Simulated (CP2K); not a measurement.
# C2H7NSi2 (SMILES CC1=N[SiH2][SiH2]1), step by step, part 3 of 4

CP2K 2026.2. The steps go on from the part before.

### 4 The doublet anion: a geometry optimisation at AM1 (run 3)

Input file run.inp:

```
&GLOBAL
   PROJECT run
   RUN_TYPE GEO_OPT
   PRINT_LEVEL LOW
&END

&FORCE_EVAL
   METHOD Quickstep
   &DFT
      CHARGE -1
      MULTIPLICITY 2
      UNRESTRICTED_KOHN_SHAM T
      &QS
         METHOD AM1
         EPS_DEFAULT 1.0E-10
         &SE
            &COULOMB
               CUTOFF [angstrom] 50
               RC_RANGE [angstrom] 0
            &END
            &EXCHANGE
               CUTOFF [angstrom] 50
               RC_RANGE [angstrom] 0
            &END
         &END
      &END
      &POISSON
         PERIODIC NONE
         POISSON_SOLVER ANALYTIC
      &END
      &SCF
         SCF_GUESS ATOMIC
         EPS_SCF 1.0E-07
         MAX_SCF 150
         &DIAGONALIZATION
            ALGORITHM STANDARD
         &END
         &MIXING
            METHOD DIRECT_P_MIXING
            ALPHA 0.4
         &END
      &END
      &PRINT
         &MOMENTS
            PERIODIC F
            REFERENCE COM
            MAX_MOMENT 1
         &END
         &MULLIKEN OFF
         &END
         &HIRSHFELD OFF
         &END
      &END
   &END
   &SUBSYS
      &CELL
         ABC [angstrom] 17.1 16.7 16.5
         PERIODIC NONE
      &END
      &COORD
         C      6.996875     7.010710     9.396267
         C      7.943961     7.791614     8.568630
         N      8.813104     8.631824     8.974499
         Si     9.672750     9.257837     7.560519
         Si     7.995510     7.622447     6.680634
         H      7.337568     5.944808     9.436538
         H      6.927588     7.395532    10.444807
         H      5.980193     7.047868     8.931806
         H      9.464754    10.672750     7.265424
         H     11.084663     8.897680     7.465661
         H      6.810047     8.111280     5.982141
         H      8.450886     6.326350     6.185174
      &END
      &TOPOLOGY
         &CENTER_COORDINATES
         &END
      &END
   &END
&END

&MOTION
   &GEO_OPT
      OPTIMIZER LBFGS
      MAX_ITER 100
      MAX_FORCE 4.5E-04
      RMS_FORCE 3.0E-04
   &END
   &PRINT
      &TRAJECTORY
         &EACH
            GEO_OPT 1
         &END
      &END
      &FORCES ON
         &EACH
            GEO_OPT 1
         &END
      &END
      &RESTART OFF
      &END
      &RESTART_HISTORY OFF
      &END
   &END
&END
```

On the command line:

```
$ OMP_NUM_THREADS=1 cp2k.psmp run.inp > run.out
```

What it wrote:

```text
CP2K| version string:                                       CP2K version 2026.2
 CP2K| Input file name                                                   run.inp

 GLOBAL| Basis set file name                                           BASIS_SET
 GLOBAL| Potential file name                                           POTENTIAL
 GLOBAL| Coordinate file name                                      __STD_INPUT__
 GLOBAL| Method name                                                        CP2K
 GLOBAL| Project name                                                        run
 GLOBAL| Run type                                                        GEO_OPT
 GLOBAL| FFT library                                                       FFTW3
 GLOBAL| Diagonalization library                                       ScaLAPACK
 GLOBAL| Global print level                                                  LOW
 GLOBAL| Total number of message passing processes                             1
 GLOBAL| Number of threads for this process                                    1
 GLOBAL| CPU model name                                                  UNKNOWN

 GENERATE|  Preliminary Number of Bonds generated:                             0
 GENERATE|  Achieved consistency in connectivity generation.

                                   2008 - 2015

 SEMIEMPIRICAL|                             Coulomb Integral cutoff/taper values
 SEMIEMPIRICAL| Cutoff [a.u.]                                             94.486
 SEMIEMPIRICAL| Taper  [a.u.]                                             94.486
 SEMIEMPIRICAL| Range  [a.u.]                                              0.000

 SEMIEMPIRICAL|                            Exchange Integral cutoff/taper values
 SEMIEMPIRICAL| Cutoff [a.u.]                                             94.486
 SEMIEMPIRICAL| Taper  [a.u.]                                             94.486
 SEMIEMPIRICAL| Range  [a.u.]                                              0.000

 TOTAL NUMBERS AND MAXIMUM NUMBERS

  Total number of            - Atomic kinds:                                   4
                             - Atoms:                                         12
                             - Shell sets:                                    17
                             - Shells:                                        17
                             - Primitive Cartesian functions:                102
                             - Cartesian basis functions:                     27
                             - Spherical basis functions:                     27

  Maximum angular momentum of the orbital basis functions:                     1

 SCF PARAMETERS         Density guess:                                    ATOMIC
                        --------------------------------------------------------
                        max_scf:                                             150
                        max_scf_history:                                       0
                        max_diis:                                              4
                        --------------------------------------------------------
                        eps_scf:                                        1.00E-07
                        eps_scf_history:                                0.00E+00
                        eps_diis:                                       1.00E-01
                        eps_eigval:                                     1.00E-05
                        --------------------------------------------------------
                        level_shift [a.u.]:                             0.000000
                        --------------------------------------------------------
                        Mixing method:                           DIRECT_P_MIXING
                        --------------------------------------------------------
                        No outer SCF

 *******************************************************************************
 ***                     STARTING GEOMETRY OPTIMIZATION                      ***
 ***                                 L-BFGS                                  ***
 *******************************************************************************

 L-BFGS| RUNNING THE L-BFGS-B CODE
 L-BFGS| Machine precision = 2.220D-16

 L-BFGS| N =           36    M =            5
 L-BFGS| This problem is unconstrained.

 L-BFGS| At X0         0 variables are exactly at the bounds

 --------------------------
 OPTIMIZATION STEP:      1
 --------------------------

 Extrapolation method: initial_guess

 Spin 1

 Number of electrons:                                                         15
 Number of occupied orbitals:                                                 15
 Number of molecular orbitals:                                                15

 Spin 2

 Number of electrons:                                                         14
 Number of occupied orbitals:                                                 14
 Number of molecular orbitals:                                                14

 Number of orbital functions:                                                 27
 Number of independent orbital functions:                                     27

 SCF WAVEFUNCTION OPTIMIZATION

[... 44 lines left out ...]
 SE_DIPOLE| Dipole type                                             non-periodic
[... 65 lines left out ...]
 SE_DIPOLE| Moment [Debye]          0.23316097       0.06772586      -1.48098866
[... 82 lines left out ...]
 OPT| Total energy [hartree]                                      -26.7298856793
[... 79 lines left out ...]
  *** SCF run converged in    31 steps ***
[... 33 lines left out ...]
 OPT| Convergence limit for RMS step size                           0.0015000000
[... 90 lines left out ...]
 SE_DIPOLE| Dipole type                                             non-periodic
[... 26 lines left out ...]
 OPT| Maximum gradient is converged                                           NO
[... 97 lines left out ...]
 SE_DIPOLE| Derivative [a.u.]       0.00000000       0.00000000       0.00000000
[... 54 lines left out ...]
  Step     Update method      Time    Convergence         Total energy    Change
[... 82 lines left out ...]
 OPT| Maximum step size is converged                                          NO
[... 102 lines left out ...]
  Heat of formation [kcal/mol]:                               -14.67931915418894
[... 27 lines left out ...]
 OPT| Convergence limit for maximum gradient                        0.0004500000
[... 95 lines left out ...]
 SE_DIPOLE| Moment [Debye]          1.60432561       1.25945173      -2.25365093
[... 28 lines left out ...]
 OPT| RMS gradient is converged                                               NO
[... 83 lines left out ...]
 OPT| Convergence limit for maximum step size                       0.0030000000
[... 95 lines left out ...]
  Total energy [eV]:                                         -727.39585626967732
[... 27 lines left out ...]
 OPT| RMS step size is converged                                              NO
[... 73 lines left out ...]
 SE_DIPOLE| Moment [a.u.]           0.59269833       0.45789028      -0.91189191
[... 76 lines left out ...]
 SE_DIPOLE| Derivative [a.u.]       0.00000000       0.00000000       0.00000000
[... 36 lines left out ...]
 OPT| Convergence limit for RMS step size                           0.0015000000
[... 73 lines left out ...]
 SE_DIPOLE| Dipole type                                             non-periodic
[... 26 lines left out ...]
 OPT| Maximum gradient is converged                                           NO
[... 79 lines left out ...]
 SE_DIPOLE| Derivative [a.u.]       0.00000000       0.00000000       0.00000000
[... 54 lines left out ...]
  Step     Update method      Time    Convergence         Total energy    Change
[... 59 lines left out ...]
 OPT| Maximum step size is converged                                          NO
[... 73 lines left out ...]
  Heat of formation [kcal/mol]:                               -14.85527391369619
[... 27 lines left out ...]
 OPT| Convergence limit for maximum gradient                        0.0004500000
[... 81 lines left out ...]
 SE_DIPOLE| Moment [Debye]          1.44229664       1.10385140      -2.33660220
[... 28 lines left out ...]
 OPT| RMS gradient is converged                                              YES
[... 91 lines left out ...]
 OPT| Convergence limit for maximum step size                       0.0030000000
[... 82 lines left out ...]
  Total energy [eV]:                                         -727.39952272226947
[... 27 lines left out ...]
 OPT| RMS step size is converged                                              NO
[... 93 lines left out ...]
 SE_DIPOLE| Moment [a.u.]           0.57611505       0.44123740      -0.92323765
[... 28 lines left out ...]
 OPT| Convergence limit for RMS gradient                            0.0003000000
[... 96 lines left out ...]
 OPT| Total energy [hartree]                                      -26.7314566084
[... 79 lines left out ...]
  *** SCF run converged in    31 steps ***
[... 91 lines left out ...]
  Heat of formation [kcal/mol]:                               -14.87589941368958
[... 27 lines left out ...]
 OPT| Convergence limit for maximum gradient                        0.0004500000
[... 75 lines left out ...]
 SE_DIPOLE| Moment [Debye]          1.45855539       1.11422652      -2.35379986
[... 28 lines left out ...]
 OPT| RMS gradient is converged                                              YES
[... 3 lines left out ...]
 *******************************************************************************
 ***                    GEOMETRY OPTIMIZATION COMPLETED                      ***
 *******************************************************************************

 write_final_structure: Optimization converged, writing XYZ file gladly:
  run-FINAL-1_23.xyz

 write_final_structure: Optimization converged, writing CIF file gladly:
  run-FINAL-1_23.cif

 write_final_structure: Done!

                    Reevaluating energy at the minimum

 Extrapolation method: ASPC

 Spin 1

 Number of electrons:                                                         15
 Number of occupied orbitals:                                                 15
 Number of molecular orbitals:                                                15

 Spin 2

 Number of electrons:                                                         14
 Number of occupied orbitals:                                                 14
 Number of molecular orbitals:                                                14

 Number of orbital functions:                                                 27
 Number of independent orbital functions:                                     27

 SCF WAVEFUNCTION OPTIMIZATION

  Step     Update method      Time    Convergence         Total energy    Change
  ------------------------------------------------------------------------------
     1 P_Mix/Diag. 0.40E+00    0.0     0.00075217       -26.7314472869 -2.67E+01
     2 P_Mix/Diag. 0.40E+00    0.0     0.00058802       -26.7314503831 -3.10E-06
     3 DIIS/Diag.  0.83E-04    0.0     0.00082921       -26.7314528711 -2.49E-06
     4 DIIS/Diag.  0.46E-04    0.0     0.00010865       -26.7314593166 -6.45E-06
     5 DIIS/Diag.  0.57E-04    0.0     0.00007194       -26.7314591861  1.31E-07
     6 DIIS/Diag.  0.51E-04    0.0     0.00069064       -26.7314592654 -7.93E-08
     7 DIIS/Diag.  0.11E-04    0.0     0.00013986       -26.7314596092 -3.44E-07
     8 DIIS/Diag.  0.59E-05    0.0     0.00010403       -26.7314596211 -1.20E-08
     9 DIIS/Diag.  0.20E-05    0.0     0.00003424       -26.7314596254 -4.30E-09
    10 DIIS/Diag.  0.12E-05    0.0     0.00002663       -26.7314596262 -7.26E-10
    11 DIIS/Diag.  0.64E-06    0.0     0.00000358       -26.7314596264 -2.56E-10
    12 DIIS/Diag.  0.56E-06    0.0     0.00000133       -26.7314596265 -3.26E-11
    13 DIIS/Diag.  0.52E-06    0.0     0.00000082       -26.7314596265 -1.05E-11
    14 DIIS/Diag.  0.51E-06    0.0     0.00000323       -26.7314596265 -4.70E-12
    15 DIIS/Diag.  0.40E-06    0.0     0.00000223       -26.7314596265 -1.89E-11
    16 DIIS/Diag.  0.32E-06    0.0     0.00000138       -26.7314596265 -9.78E-12
    17 DIIS/Diag.  0.26E-06    0.0     0.00000106       -26.7314596265 -5.16E-12
    18 DIIS/Diag.  0.22E-06    0.0     0.00000143       -26.7314596265 -3.25E-12
    19 DIIS/Diag.  0.27E-06    0.0     0.00000075       -26.7314596265  2.31E-12
    20 DIIS/Diag.  0.24E-06    0.0     0.00000041       -26.7314596265 -2.58E-12
    21 DIIS/Diag.  0.22E-06    0.0     0.00000031       -26.7314596265 -1.56E-12
    22 DIIS/Diag.  0.21E-06    0.0     0.00000031       -26.7314596265 -1.01E-12
    23 DIIS/Diag.  0.21E-06    0.0     0.00000030       -26.7314596265 -4.05E-13
    24 DIIS/Diag.  0.19E-06    0.0     0.00000024       -26.7314596265 -1.04E-12
    25 DIIS/Diag.  0.19E-06    0.0     0.00000023       -26.7314596265 -7.46E-13
    26 DIIS/Diag.  0.18E-06    0.0     0.00000022       -26.7314596265 -5.61E-13
    27 DIIS/Diag.  0.17E-06    0.0     0.00000020       -26.7314596265 -5.47E-13
    28 DIIS/Diag.  0.16E-06    0.0     0.00000019       -26.7314596265 -4.90E-13
    29 DIIS/Diag.  0.16E-06    0.0     0.00000018       -26.7314596265 -4.83E-13
    30 DIIS/Diag.  0.15E-06    0.0     0.00000017       -26.7314596265 -3.91E-13
    31 DIIS/Diag.  0.14E-06    0.0     0.00000016       -26.7314596265 -4.26E-13
    32 DIIS/Diag.  0.14E-06    0.0     0.00000015       -26.7314596265 -3.27E-13
    33 DIIS/Diag.  0.13E-06    0.0     0.00000014       -26.7314596265 -2.56E-13
    34 DIIS/Diag.  0.13E-06    0.0     0.00000013       -26.7314596265 -3.77E-13
    35 DIIS/Diag.  0.12E-06    0.0     0.00000012       -26.7314596265 -1.99E-13
    36 DIIS/Diag.  0.11E-06    0.0     0.00000011       -26.7314596265 -2.13E-13
    37 DIIS/Diag.  0.11E-06    0.0     0.00000011       -26.7314596265 -2.20E-13
    38 DIIS/Diag.  0.11E-06    0.0     0.00000010       -26.7314596265 -1.99E-13
    39 DIIS/Diag.  0.10E-06    0.0     0.00000009       -26.7314596265 -9.95E-14

  *** SCF run converged in    39 steps ***

  Core-core repulsion energy [eV]:                           1858.45370294000600
  Core Hamiltonian energy [eV]:                             -1124.73471683033176
  Two-electron integral energy [eV]:                        -2922.23799010583525
  Electronic energy [eV]:                                   -2585.85371188324962

  Total energy [eV]:                                         -727.40000894324328

  Atomic reference energy [eV]:                               726.75489419621636
  Heat of formation [kcal/mol]:                               -14.87670065955687

 SE_DIPOLE| Dipole type                                             non-periodic
 SE_DIPOLE| Moment [a.u.]           0.57384639       0.43837693      -0.92605203
 SE_DIPOLE| Moment [Debye]          1.45857189       1.11424291      -2.35378925
 SE_DIPOLE| Derivative [a.u.]       0.00000000       0.00000000       0.00000000

 ENERGY| Total FORCE_EVAL ( QS ) energy [hartree]            -26.731459626518919

 MEMORY| Estimated peak process memory [MiB]                                 139

 -------------------------------------------------------------------------------
 -                                                                             -
 -                                T I M I N G                                  -
 -                                                                             -
 -------------------------------------------------------------------------------
 SUBROUTINE                       CALLS  ASD         SELF TIME        TOTAL TIME
                                MAXIMUM       AVERAGE  MAXIMUM  AVERAGE  MAXIMUM
 CP2K                                 1  1.0    0.004    0.004    4.207    4.207
 cp_geo_opt                           1  2.0    0.000    0.000    4.197    4.197
 geoopt_lbfgs                         1  3.0    0.001    0.001    4.197    4.197
 cp_eval_at                          28  5.0    0.005    0.005    4.183    4.183
 qs_energies                         28  6.9    0.002    0.002    4.053    4.053
 cp_opt_gopt_step                    23  4.0    0.005    0.005    4.049    4.049
 qs_forces                           27  6.0    0.003    0.003    4.031    4.031
 scf_env_do_scf                      28  7.9    0.002    0.002    3.927    3.927
 scf_env_do_scf_inner_loop         1065  8.9    0.083    0.083    3.924    3.924
 qs_scf_new_mos                    1065  9.9    0.020    0.020    2.674    2.674
 calculate_dm_sparse               2184 10.9    0.008    0.008    1.498    1.498
 cp_dbcsr_plus_fm_fm_t             2184 11.9    0.029    0.029    1.485    1.485
 dbcsr_multiply_generic            2184 12.9    0.091    0.091    1.173    1.173
 rebuild_ks_matrix                 1092 10.9    0.003    0.003    0.996    0.996
 qs_ks_update_qs_env               1065  9.9    0.007    0.007    0.994    0.994
 -------------------------------------------------------------------------------

 -------------------------------------------------------------------------------
```

Wall time 4.8 s (1 thread of Arm Neoverse N1, shared host); peak memory 0.14 GiB.

Steps, from the record of the run:

```csv
step,energy from the first frame kept (eV),largest force (eV/Å)
1,0.0000,0.5898
2,-0.0089,0.8961
3,-0.0170,0.4403
4,-0.0264,0.2855
5,-0.0309,0.2914
6,-0.0343,0.1677
7,-0.0356,0.1596
8,-0.0364,0.1267
9,-0.0387,0.1094
10,-0.0392,0.2041
11,-0.0398,0.1105
12,-0.0404,0.0585
13,-0.0406,0.0612
14,-0.0413,0.0741
15,-0.0414,0.2046
16,-0.0419,0.0627
17,-0.0420,0.0360
18,-0.0422,0.0352
19,-0.0423,0.0765
20,-0.0426,0.0568
21,-0.0427,0.0330
22,-0.0428,0.0355
23,-0.0428,0.0123
24,-0.0428,0.0123
```

After the run. Bond lengths: C1–C2 1.489 Å, C2–N3 1.279 Å, N3–Si4 1.790 Å, C2–Si5 1.846 Å, Si4–Si5 2.621 Å, C1–H6 1.118 Å, C1–H7 1.118 Å, C1–H8 1.118 Å, Si4–H9 1.468 Å, Si4–H10 1.468 Å, Si5–H11 1.461 Å, Si5–H12 1.460 Å. Some angles: C1–C2–N3 124.9°, C1–C2–Si5 119.1°, N3–C2–Si5 116.0°, C2–N3–Si4 107.3°, N3–Si4–Si5 71.6°, C2–Si5–Si4 65.1°, C2–C1–H6 109.0°, C2–C1–H7 113.3°, C2–C1–H8 109.2°, N3–Si4–H9 114.2°.

(Continued in part 4 of 4.)
